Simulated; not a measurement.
# RuGe (singlet): from Hartree-Fock to the top rungs, def2-SVP

The task here is to estimate one member of a computed series from the others.

Computed with an electronic-structure code, Gaussian basis. Level: def2-SVP, core rule «outside noble gas», up to 18 orbitals frozen.

The runs, in order: UHF; CCSD(T) on RHF; CCSD(T) on UHF; CISD; CCSDT(Q) on RHF; CCSDT(Q) on UHF; CASSCF and MRCISD+Q, 12 electrons in 10 orbitals; CASSCF and NEVPT2, 12 electrons in 10 orbitals.

11 further runs of the same task are left out: 4 that didn't finish, 7 set aside as unsound or not needed. Runs told in other sessions of the task aren't counted.

**The system**

The geometry is a PBE0/def2-TZVP stationary point (not a proven minimum). No spin-orbit coupling is included. Elements past krypton take def2 core potentials. The filled d shell of Ge may be among the frozen orbitals whatever the setting's name suggests.

2 atoms, charge 0, spin multiplicity 1.

Atoms are counted from 1 here; the program's logs count them from 0.

Bond lengths: Ru1–Ge2 2.130 Å.

Set-up of the first run:

Contents of in.yaml:

```yaml
crystal:
  periodic: [false, false, false]
  atoms:
    - {symbol: Ru, position_ang: [0.000000, 0.000000, 0.000000]}
    - {symbol: Ge, position_ang: [0.000000, 0.000000, 2.129800]}
basis:
  gaussian: {orbitals: def2-SVP}
magnetization: {spin_polarized: true, initial_magnetization: 0}
hamiltonian: {xc: hf}
output: {orbitals: {seedname: orbitals}}
```

Run with:

```sh
dft run in.yaml --threads 1 --pin off --events-out ev --progress --plain --max-ram 2393MiB
```

Among the steps run: UHF; CCSD(T) on RHF; CCSD(T) on UHF; CISD; CCSDT(Q) on RHF; CCSDT(Q) on UHF; CASSCF and MRCISD+Q, 12 electrons in 10 orbitals; CASSCF and NEVPT2, 12 electrons in 10 orbitals.

One of the session's tables, all rows but one given; the rest of the session is left out.

It belongs to the step «Misses and costs». 

| method | from RCCSDT(Q) (kcal/mol) |
| --- | --- |
| UHF | +168.55 |
| RMP2 | +12.77 |
| UMP2 | +33.62 |
| CISD | +60.79 |
| RCCSD | +25.51 |
| UCCSD | +6.29 |
| RCCSD(T) | +8.59 |
| UCCSD(T) | -3.80 |
| RCCSDT | +6.18 |
| UCCSDT | -8.40 |
| RCCSDT(Q) | 0 |
| UCCSDT(Q) | -11.99 |
| CASSCF valence | +131.16 |
| NEVPT2 valence | +22.25 |
| MRCISD valence | +12.88 |
| MRCISD+Q valence | ? |

**Question.** Estimate the row for MRCISD+Q valence.

**Answer.** from RCCSDT(Q) (kcal/mol): +1.97. In the column «from RCCSDT(Q) (kcal/mol)» it lies between RCCSDT(Q) (0) and RCCSDT (+6.18).

Left out of the table: RHF (another determinant or state than the rows shown).

Caveats from the session: The determinant of HF (⟨S²⟩ 2.53) is far from a pure spin state, so its energy mixes those of several spin states; that is harmless only where they are near-degenerate. The determinant of CCSD(T) (⟨S²⟩ 2.53) is far from a pure spin state, so its energy mixes those of several spin states; high orders of coupled cluster remove much of that, low ones don't. The determinant of CCSDT(Q) (⟨S²⟩ 2.53) is far from a pure spin state, so its energy mixes those of several spin states; high orders of coupled cluster remove much of that, low ones don't. The program flags RCCSD(T), UCCSD(T), UCCSDT(Q) as in doubt, so read those rows with care; the flags are large difference, large orbital response. Warnings: restricted reference is unstable; spin contamination; coupled cluster took another determinant than the lowest; large T1 diagnostic. Restricted and unrestricted rows rest on different reference determinants; a gap between their highest levels can come from leftover correlation error, from unlike frozen cores or from another state. Warnings in the runs' records: large orbital response.

Cost: 8 timed runs behind this (inputs of 2 atoms) needed 7 s to 4.9 min of wall time each (median 33 s), on one thread of Arm Neoverse V1. For example: CCSD(T)/def2-SVP (2 runs), 42 s to 1.9 min each; CCSDT(Q)/def2-SVP (2 runs), 67 s to 4.9 min each. The times give a sense of scale, and aren't a controlled comparison. The hosts were shared with other jobs. The program was a development build.
